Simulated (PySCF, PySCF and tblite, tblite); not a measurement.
# C₅H₇FO: a scan of ring puckering, part 3 of 4

PySCF and tblite. Atoms count from 0.

## 16. Couplings, coordinate held at -31.7: B3LYP/pcJ-1+6-31G*

Job settings and geometry (Å):

```
{"job": {"kind": "j", "xc": "B3LYP", "basis": {"default": "6-31G*", "H": "pcJ-1", "F": "pcJ-1"}, "nuclei": ["H", "F"], "every": 2, "pop": false}, "charge": 0, "multiplicity": 1}
F      3.444260    -0.142424     0.556818
C      2.284804     0.367181     0.083324
O      1.244853    -0.250217     0.771300
C      0.015169    -0.081278     0.240020
C     -0.510797     0.400183    -0.895996
C     -1.906057     0.186928    -0.333188
C     -1.238446    -0.999180     0.394945
H      2.237788     0.149755    -0.995894
H      2.304800     1.455254     0.260926
H     -0.166611     1.135422    -1.606753
H     -2.706517    -0.065691    -1.033517
H     -2.237892     0.975826     0.331326
H     -1.154826    -1.893047    -0.206361
H     -1.582480    -1.240366     1.401725
```

Log:

```text
coarse grid: 11944 points
cycle   1  E = -369.6500488629  dE =  1.111e+00  |g| = 7.315e-01  |ddm| = 3.335e+00
cycle   2  E = -369.5569470347  dE =  9.310e-02  |g| = 1.046e+00  |ddm| = 1.192e+00
cycle   3  E = -369.7497376119  dE = -1.928e-01  |g| = 7.528e-02  |ddm| = 6.949e-01
cycle   4  E = -369.7505017581  dE = -7.641e-04  |g| = 4.665e-02  |ddm| = 1.120e-01
cycle   5  E = -369.7509816432  dE = -4.799e-04  |g| = 1.601e-02  |ddm| = 5.609e-02
cycle   6  E = -369.7510360597  dE = -5.442e-05  |g| = 5.628e-03  |ddm| = 1.862e-02
cycle   7  E = -369.7510436029  dE = -7.543e-06  |g| = 9.553e-04  |ddm| = 6.238e-03
final grid: 116456 points
cycle   8  E = -369.7116968248  dE = -6.487e-05  |g| = 7.108e-03  |ddm| = 2.142e-02
cycle   9  E = -369.7116855011  dE =  1.132e-05  |g| = 1.017e-02  |ddm| = 1.537e-02
cycle  10  E = -369.7117079414  dE = -2.244e-05  |g| = 1.702e-03  |ddm| = 9.698e-03
cycle  11  E = -369.7117085692  dE = -6.278e-07  |g| = 4.296e-04  |ddm| = 1.921e-03
cycle  12  E = -369.7117086042  dE = -3.508e-08  |g| = 1.979e-04  |ddm| = 5.179e-04
cycle  13  E = -369.7117086124  dE = -8.193e-09  |g| = 3.096e-05  |ddm| = 1.667e-04
cycle  14  E = -369.7117086126  dE = -1.908e-10  |g| = 1.148e-05  |ddm| = 3.206e-05
converged SCF energy = -369.7117086126

Indirect spin-spin couplings (Hz)
  i      j    bonds     total        FC       PSO       DSO        SD
  0 F    7 H    2     50.939    51.373     4.321    -1.192    -3.563
  0 F    8 H    2     54.607    55.356     4.166    -1.238    -3.678
  0 F    9 H    5     -0.335    -0.049     0.431    -0.804     0.087
  0 F   10 H    6      1.194     1.350     0.767    -0.943     0.020
  0 F   11 H    6      0.327     0.411     0.766    -0.853     0.002
  0 F   12 H    5     -0.330    -0.350     0.717    -0.642    -0.054
  0 F   13 H    5     -0.164    -0.202     0.752    -0.775     0.061
  7 H    8 H    2     -1.363    -0.873     1.446    -1.936         -
  7 H    9 H    5      0.833     0.351    -1.133     1.615         -
  7 H   10 H    6     -0.205     0.035     0.467    -0.707         -
  7 H   12 H    5     -0.186    -0.102     0.041    -0.125         -
  7 H   13 H    5     -0.464    -0.059     0.806    -1.212         -
  8 H   10 H    6     -0.358    -0.051     0.648    -0.955         -
  8 H   11 H    6      0.219     0.310     0.117    -0.208         -
  8 H   12 H    5     -0.455    -0.042     0.870    -1.282         -
  8 H   13 H    5     -0.366    -0.025     0.694    -1.035         -
  9 H   10 H    3     -0.602    -0.231     0.902    -1.272         -
  9 H   11 H    3      0.604     1.060     0.881    -1.337         -
  9 H   12 H    4     -2.833    -2.209     1.150    -1.774         -
  9 H   13 H    4      7.772     8.547     1.610    -2.385         -
 10 H   11 H    2     -7.275    -6.809     2.070    -2.536         -
 10 H   12 H    3      4.561     4.588     0.277    -0.305         -
 10 H   13 H    3     -0.172     0.382     1.180    -1.735         -
 11 H   12 H    3      5.372     6.267     1.949    -2.844         -
 11 H   13 H    3      4.060     4.090     0.264    -0.294         -
 12 H   13 H    2     -6.971    -6.474     2.056    -2.554         -
```

Wall time 10 s (1 thread of AMD EPYC 9R45, shared host); peak memory 0.8 GiB.

In short: HOMO -6.21 eV, LUMO -0.08 eV; dipole 1.96 D.

## 17. Couplings, coordinate held at -6.7: B3LYP/pcJ-1+6-31G*

Job settings and geometry (Å):

```
{"job": {"kind": "j", "xc": "B3LYP", "basis": {"default": "6-31G*", "H": "pcJ-1", "F": "pcJ-1"}, "nuclei": ["H", "F"], "every": 2, "pop": false}, "charge": 0, "multiplicity": 1}
F      3.480371    -0.150873     0.508924
C      2.299207     0.299125     0.030185
O      1.296493    -0.479846     0.592509
C      0.045944    -0.199165     0.152222
C     -0.517649     0.630993    -0.725941
C     -1.910862     0.143073    -0.407483
C     -1.224284    -0.933958     0.473786
H      2.322440     0.199435    -1.067972
H      2.203783     1.359276     0.319281
H     -0.171240     1.435696    -1.345777
H     -2.486682    -0.243202    -1.247454
H     -2.519643     0.849747     0.152427
H     -1.266014    -1.940598     0.066563
H     -1.518095    -0.953580     1.521291
```

Log:

```text
coarse grid: 11944 points
cycle   1  E = -369.6846419534  dE =  1.112e+00  |g| = 7.327e-01  |ddm| = 3.386e+00
cycle   2  E = -369.5997640015  dE =  8.488e-02  |g| = 1.030e+00  |ddm| = 1.217e+00
cycle   3  E = -369.7849169551  dE = -1.852e-01  |g| = 7.294e-02  |ddm| = 6.991e-01
cycle   4  E = -369.7856696427  dE = -7.527e-04  |g| = 3.901e-02  |ddm| = 8.688e-02
cycle   5  E = -369.7860129150  dE = -3.433e-04  |g| = 9.267e-03  |ddm| = 4.140e-02
cycle   6  E = -369.7860268395  dE = -1.392e-05  |g| = 5.540e-03  |ddm| = 1.320e-02
cycle   7  E = -369.7860338206  dE = -6.981e-06  |g| = 7.776e-04  |ddm| = 5.143e-03
final grid: 116456 points
cycle   8  E = -369.7471744456  dE = -6.721e-05  |g| = 6.610e-03  |ddm| = 2.608e-02
cycle   9  E = -369.7471678042  dE =  6.641e-06  |g| = 8.800e-03  |ddm| = 1.236e-02
cycle  10  E = -369.7471844190  dE = -1.661e-05  |g| = 9.311e-04  |ddm| = 7.105e-03
cycle  11  E = -369.7471845626  dE = -1.436e-07  |g| = 3.094e-04  |ddm| = 1.007e-03
cycle  12  E = -369.7471845769  dE = -1.431e-08  |g| = 1.608e-04  |ddm| = 3.568e-04
cycle  13  E = -369.7471845823  dE = -5.326e-09  |g| = 2.861e-05  |ddm| = 1.406e-04
cycle  14  E = -369.7471845824  dE = -1.852e-10  |g| = 9.290e-06  |ddm| = 3.368e-05
converged SCF energy = -369.7471845824

Indirect spin-spin couplings (Hz)
  i      j    bonds     total        FC       PSO       DSO        SD
  0 F    7 H    2     52.217    52.643     4.370    -1.208    -3.587
  0 F    8 H    2     53.256    53.759     4.329    -1.220    -3.612
  0 F   10 H    6      0.160     0.315     0.755    -0.903    -0.007
  0 F   11 H    6     -0.315    -0.179     0.758    -0.885    -0.010
  7 H    8 H    2     -1.042    -0.574     1.433    -1.901         -
  7 H    9 H    5      0.377    -0.020    -0.926     1.323         -
  7 H   12 H    5     -0.167     0.041     0.326    -0.534         -
  7 H   13 H    5     -0.418     0.017     0.881    -1.316         -
  8 H   10 H    6     -0.161     0.155     0.647    -0.962         -
  8 H   11 H    6      0.255     0.409     0.238    -0.392         -
  8 H   12 H    5     -0.366     0.070     0.893    -1.329         -
  8 H   13 H    5     -0.244     0.029     0.497    -0.769         -
  9 H   10 H    3      0.885     1.293     0.932    -1.341         -
  9 H   11 H    3      1.262     1.684     0.916    -1.338         -
  9 H   12 H    4     -2.862    -2.128     1.340    -2.074         -
  9 H   13 H    4      0.680     1.447     1.451    -2.218         -
 10 H   11 H    2    -11.873   -11.432     2.097    -2.538         -
 10 H   12 H    3      5.444     5.353     0.075     0.015         -
 10 H   13 H    3      0.798     1.481     1.481    -2.164         -
 11 H   12 H    3      1.887     2.656     1.680    -2.450         -
 11 H   13 H    3      5.329     5.244     0.084     0.001         -
 12 H   13 H    2    -14.363   -13.971     2.033    -2.425         -
```

Run time: 10 s. Hardware: 1 thread of AMD EPYC 9R45, shared host; peak memory 0.81 GiB.

In short: HOMO -6.27 eV, LUMO 0.93 eV; dipole 2.09 D.

## 18. Couplings, coordinate held at 19.6: B3LYP/pcJ-1+6-31G*

Job settings and geometry (Å):

```
{"job": {"kind": "j", "xc": "B3LYP", "basis": {"default": "6-31G*", "H": "pcJ-1", "F": "pcJ-1"}, "nuclei": ["H", "F"], "every": 2, "pop": false}, "charge": 0, "multiplicity": 1}
F      3.472168    -0.187506     0.471081
C      2.303827     0.241530    -0.056374
O      1.321824    -0.674274     0.301746
C      0.055927    -0.298049     0.005472
C     -0.555992     0.791525    -0.470051
C     -1.898708     0.093041    -0.466247
C     -1.240122    -0.889364     0.534901
H      2.433696     0.295961    -1.150285
H      2.093785     1.241030     0.359396
H     -0.225414     1.669718    -0.995208
H     -2.153085    -0.367073    -1.416439
H     -2.755008     0.656466    -0.092673
H     -1.415230    -1.953898     0.381013
H     -1.415572    -0.630631     1.573092
```

Log:

```text
coarse grid: 11944 points
cycle   1  E = -369.6745650503  dE =  1.111e+00  |g| = 7.318e-01  |ddm| = 3.348e+00
cycle   2  E = -369.5873768978  dE =  8.719e-02  |g| = 1.034e+00  |ddm| = 1.202e+00
cycle   3  E = -369.7745687628  dE = -1.872e-01  |g| = 7.138e-02  |ddm| = 6.928e-01
cycle   4  E = -369.7753299676  dE = -7.612e-04  |g| = 3.692e-02  |ddm| = 9.091e-02
cycle   5  E = -369.7756503261  dE = -3.204e-04  |g| = 5.284e-03  |ddm| = 4.169e-02
cycle   6  E = -369.7756550359  dE = -4.710e-06  |g| = 2.921e-03  |ddm| = 7.850e-03
final grid: 116456 points
cycle   7  E = -369.7356891435  dE = -6.029e-05  |g| = 8.810e-03  |ddm| = 2.204e-02
cycle   8  E = -369.7356560935  dE =  3.305e-05  |g| = 1.507e-02  |ddm| = 2.035e-02
cycle   9  E = -369.7357055125  dE = -4.942e-05  |g| = 2.075e-03  |ddm| = 1.401e-02
cycle  10  E = -369.7357065497  dE = -1.037e-06  |g| = 3.428e-04  |ddm| = 2.228e-03
cycle  11  E = -369.7357065696  dE = -1.993e-08  |g| = 1.711e-04  |ddm| = 4.097e-04
cycle  12  E = -369.7357065756  dE = -5.984e-09  |g| = 2.802e-05  |ddm| = 1.410e-04
cycle  13  E = -369.7357065757  dE = -1.581e-10  |g| = 9.703e-06  |ddm| = 2.871e-05
converged SCF energy = -369.7357065757

Indirect spin-spin couplings (Hz)
  i      j    bonds     total        FC       PSO       DSO        SD
  0 F    7 H    2     53.971    54.602     4.243    -1.227    -3.646
  0 F    8 H    2     51.515    51.929     4.359    -1.199    -3.574
  0 F   10 H    6     -0.225    -0.118     0.763    -0.865    -0.005
  0 F   11 H    6      0.750     0.911     0.761    -0.927     0.004
  7 H    8 H    2     -1.122    -0.644     1.436    -1.914         -
  7 H   10 H    6      0.286     0.401     0.161    -0.277         -
  7 H   11 H    6     -0.290     0.022     0.651    -0.962         -
  7 H   12 H    5     -0.326    -0.011     0.616    -0.931         -
  7 H   13 H    5     -0.375     0.052     0.888    -1.315         -
  8 H    9 H    5      0.615     0.168    -1.039     1.485         -
  8 H   12 H    5     -0.473    -0.049     0.852    -1.276         -
  8 H   13 H    5     -0.152    -0.009     0.170    -0.313         -
  9 H   10 H    3      1.222     1.656     0.891    -1.325         -
  9 H   11 H    3      0.217     0.610     0.930    -1.322         -
  9 H   12 H    4      4.843     5.617     1.545    -2.319         -
  9 H   13 H    4     -4.032    -3.352     1.240    -1.920         -
 10 H   11 H    2    -10.048    -9.591     2.085    -2.542         -
 10 H   12 H    3      4.897     4.863     0.165    -0.131         -
 10 H   13 H    3      3.473     4.312     1.844    -2.684         -
 11 H   12 H    3      0.184     0.788     1.306    -1.910         -
 11 H   13 H    3      5.195     5.151     0.155    -0.110         -
 12 H   13 H    2    -11.721   -11.285     2.035    -2.472         -
```

It took 10 s on 1 thread of AMD EPYC 9R45, shared host; peak memory 0.8 GiB.

Key values: HOMO -6.25 eV, LUMO 0.46 eV; dipole 2.03 D.

## 19. Couplings, coordinate held at -19.6: B3LYP/pcJ-1+6-31G*

Job settings and geometry (Å):

```
{"job": {"kind": "j", "xc": "B3LYP", "basis": {"default": "6-31G*", "H": "pcJ-1", "F": "pcJ-1"}, "nuclei": ["H", "F"], "every": 2, "pop": false}, "charge": 0, "multiplicity": 1}
F      3.464575    -0.147896     0.525650
C      2.290002     0.331231     0.058619
O      1.271178    -0.365658     0.696998
C      0.030682    -0.142796     0.203885
C     -0.510009     0.515312    -0.826693
C     -1.910605     0.165622    -0.372333
C     -1.226711    -0.963123     0.439480
H      2.268863     0.166697    -1.031429
H      2.255923     1.409590     0.288152
H     -0.162561     1.285102    -1.492052
H     -2.619712    -0.155459    -1.136573
H     -2.369026     0.927084     0.251691
H     -1.199732    -1.914128    -0.080614
H     -1.554759    -1.110346     1.468082
```

Log:

```text
coarse grid: 11944 points
cycle   1  E = -369.6733302299  dE =  1.112e+00  |g| = 7.323e-01  |ddm| = 3.348e+00
cycle   2  E = -369.5860124634  dE =  8.732e-02  |g| = 1.035e+00  |ddm| = 1.203e+00
cycle   3  E = -369.7734730908  dE = -1.875e-01  |g| = 7.139e-02  |ddm| = 6.929e-01
cycle   4  E = -369.7742350081  dE = -7.619e-04  |g| = 3.691e-02  |ddm| = 9.101e-02
cycle   5  E = -369.7745552573  dE = -3.202e-04  |g| = 5.222e-03  |ddm| = 4.165e-02
cycle   6  E = -369.7745600133  dE = -4.756e-06  |g| = 2.759e-03  |ddm| = 7.643e-03
final grid: 116456 points
cycle   7  E = -369.7356649513  dE = -6.122e-05  |g| = 8.508e-03  |ddm| = 2.566e-02
cycle   8  E = -369.7356357554  dE =  2.920e-05  |g| = 1.430e-02  |ddm| = 1.970e-02
cycle   9  E = -369.7356804234  dE = -4.467e-05  |g| = 2.032e-03  |ddm| = 1.343e-02
cycle  10  E = -369.7356814129  dE = -9.894e-07  |g| = 3.473e-04  |ddm| = 2.226e-03
cycle  11  E = -369.7356814344  dE = -2.152e-08  |g| = 1.730e-04  |ddm| = 4.122e-04
cycle  12  E = -369.7356814407  dE = -6.262e-09  |g| = 2.777e-05  |ddm| = 1.449e-04
cycle  13  E = -369.7356814408  dE = -1.590e-10  |g| = 9.513e-06  |ddm| = 2.885e-05
converged SCF energy = -369.7356814408

Indirect spin-spin couplings (Hz)
  i      j    bonds     total        FC       PSO       DSO        SD
  0 F    7 H    2     51.450    51.863     4.358    -1.199    -3.572
  0 F    8 H    2     54.075    54.700     4.249    -1.230    -3.643
  0 F   10 H    6      0.772     0.933     0.761    -0.926     0.004
  0 F   11 H    6     -0.213    -0.105     0.764    -0.867    -0.005
  7 H    8 H    2     -1.165    -0.689     1.435    -1.912         -
  7 H    9 H    5      0.619     0.169    -1.046     1.496         -
  7 H   12 H    5     -0.152    -0.010     0.169    -0.312         -
  7 H   13 H    5     -0.472    -0.048     0.852    -1.276         -
  8 H   10 H    6     -0.291     0.021     0.652    -0.964         -
  8 H   11 H    6      0.284     0.401     0.165    -0.282         -
  8 H   12 H    5     -0.376     0.051     0.888    -1.315         -
  8 H   13 H    5     -0.325    -0.010     0.617    -0.932         -
  9 H   10 H    3      0.216     0.609     0.931    -1.324         -
  9 H   11 H    3      1.226     1.660     0.890    -1.324         -
  9 H   12 H    4     -4.035    -3.355     1.241    -1.921         -
  9 H   13 H    4      4.855     5.629     1.546    -2.320         -
 10 H   11 H    2    -10.053    -9.595     2.085    -2.542         -
 10 H   12 H    3      5.197     5.152     0.155    -0.110         -
 10 H   13 H    3      0.183     0.787     1.305    -1.909         -
 11 H   12 H    3      3.477     4.316     1.845    -2.684         -
 11 H   13 H    3      4.897     4.863     0.166    -0.132         -
 12 H   13 H    2    -11.756   -11.321     2.034    -2.469         -
```

Run time: 10 s. Hardware: 1 thread of AMD EPYC 9R45, shared host; peak memory 0.81 GiB.

Key values: HOMO -6.25 eV, LUMO 0.46 eV; dipole 2.02 D.

## 20. Couplings, coordinate held at 6.7: B3LYP/pcJ-1+6-31G*

Job settings and geometry (Å):

```
{"job": {"kind": "j", "xc": "B3LYP", "basis": {"default": "6-31G*", "H": "pcJ-1", "F": "pcJ-1"}, "nuclei": ["H", "F"], "every": 2, "pop": false}, "charge": 0, "multiplicity": 1}
F      3.482496    -0.161352     0.492885
C      2.304728     0.268162    -0.012205
O      1.315528    -0.591188     0.447387
C      0.055557    -0.254805     0.078658
C     -0.534589     0.726552    -0.604600
C     -1.907787     0.120628    -0.436015
C     -1.227645    -0.910656     0.503024
H      2.385993     0.246572    -1.112027
H      2.143577     1.299957     0.342945
H     -0.195398     1.569152    -1.176495
H     -2.324217    -0.313982    -1.342249
H     -2.656342     0.755505     0.036572
H     -1.347500    -1.957339     0.230692
H     -1.461176    -0.781460     1.556259
```

Log:

```text
coarse grid: 11944 points
cycle   1  E = -369.6853669853  dE =  1.112e+00  |g| = 7.324e-01  |ddm| = 3.387e+00
cycle   2  E = -369.6005377977  dE =  8.483e-02  |g| = 1.030e+00  |ddm| = 1.217e+00
cycle   3  E = -369.7855663023  dE = -1.850e-01  |g| = 7.293e-02  |ddm| = 6.990e-01
cycle   4  E = -369.7863182018  dE = -7.519e-04  |g| = 3.902e-02  |ddm| = 8.690e-02
cycle   5  E = -369.7866617362  dE = -3.435e-04  |g| = 9.291e-03  |ddm| = 4.142e-02
cycle   6  E = -369.7866757725  dE = -1.404e-05  |g| = 5.538e-03  |ddm| = 1.322e-02
cycle   7  E = -369.7866827453  dE = -6.973e-06  |g| = 7.767e-04  |ddm| = 5.139e-03
final grid: 116456 points
cycle   8  E = -369.7471833469  dE = -6.635e-05  |g| = 6.679e-03  |ddm| = 2.434e-02
cycle   9  E = -369.7471765352  dE =  6.812e-06  |g| = 8.946e-03  |ddm| = 1.240e-02
cycle  10  E = -369.7471933619  dE = -1.683e-05  |g| = 8.992e-04  |ddm| = 7.038e-03
cycle  11  E = -369.7471934955  dE = -1.336e-07  |g| = 2.841e-04  |ddm| = 9.439e-04
cycle  12  E = -369.7471935070  dE = -1.158e-08  |g| = 1.501e-04  |ddm| = 3.236e-04
cycle  13  E = -369.7471935116  dE = -4.567e-09  |g| = 2.857e-05  |ddm| = 1.337e-04
cycle  14  E = -369.7471935118  dE = -1.850e-10  |g| = 9.153e-06  |ddm| = 3.355e-05
converged SCF energy = -369.7471935118

Indirect spin-spin couplings (Hz)
  i      j    bonds     total        FC       PSO       DSO        SD
  0 F    7 H    2     53.174    53.684     4.322    -1.218    -3.615
  0 F    8 H    2     52.231    52.653     4.374    -1.209    -3.586
  0 F   10 H    6     -0.308    -0.173     0.757    -0.883    -0.010
  7 H    8 H    2     -0.992    -0.522     1.434    -1.903         -
  7 H   10 H    6      0.255     0.408     0.235    -0.388         -
  7 H   11 H    6     -0.160     0.156     0.646    -0.962         -
  7 H   12 H    5     -0.243     0.028     0.493    -0.764         -
  7 H   13 H    5     -0.365     0.071     0.893    -1.329         -
  8 H    9 H    5      0.374    -0.020    -0.920     1.314         -
  8 H   12 H    5     -0.419     0.016     0.881    -1.316         -
  8 H   13 H    5     -0.169     0.041     0.331    -0.540         -
  9 H   10 H    3      1.260     1.682     0.915    -1.337         -
  9 H   11 H    3      0.882     1.291     0.932    -1.340         -
  9 H   12 H    4      0.678     1.444     1.451    -2.217         -
  9 H   13 H    4     -2.859    -2.124     1.340    -2.075         -
 10 H   11 H    2    -11.883   -11.443     2.096    -2.536         -
 10 H   12 H    3      5.333     5.248     0.084     0.001         -
 10 H   13 H    3      1.886     2.656     1.680    -2.450         -
 11 H   12 H    3      0.801     1.483     1.481    -2.163         -
 11 H   13 H    3      5.446     5.356     0.076     0.014         -
 12 H   13 H    2    -14.389   -13.998     2.032    -2.423         -
```

It took 10 s on 1 thread of AMD EPYC 9R45, shared host; peak memory 0.8 GiB.

This run: HOMO -6.27 eV, LUMO 0.93 eV; dipole 2.09 D.

(Continued in part 4 of 4.)
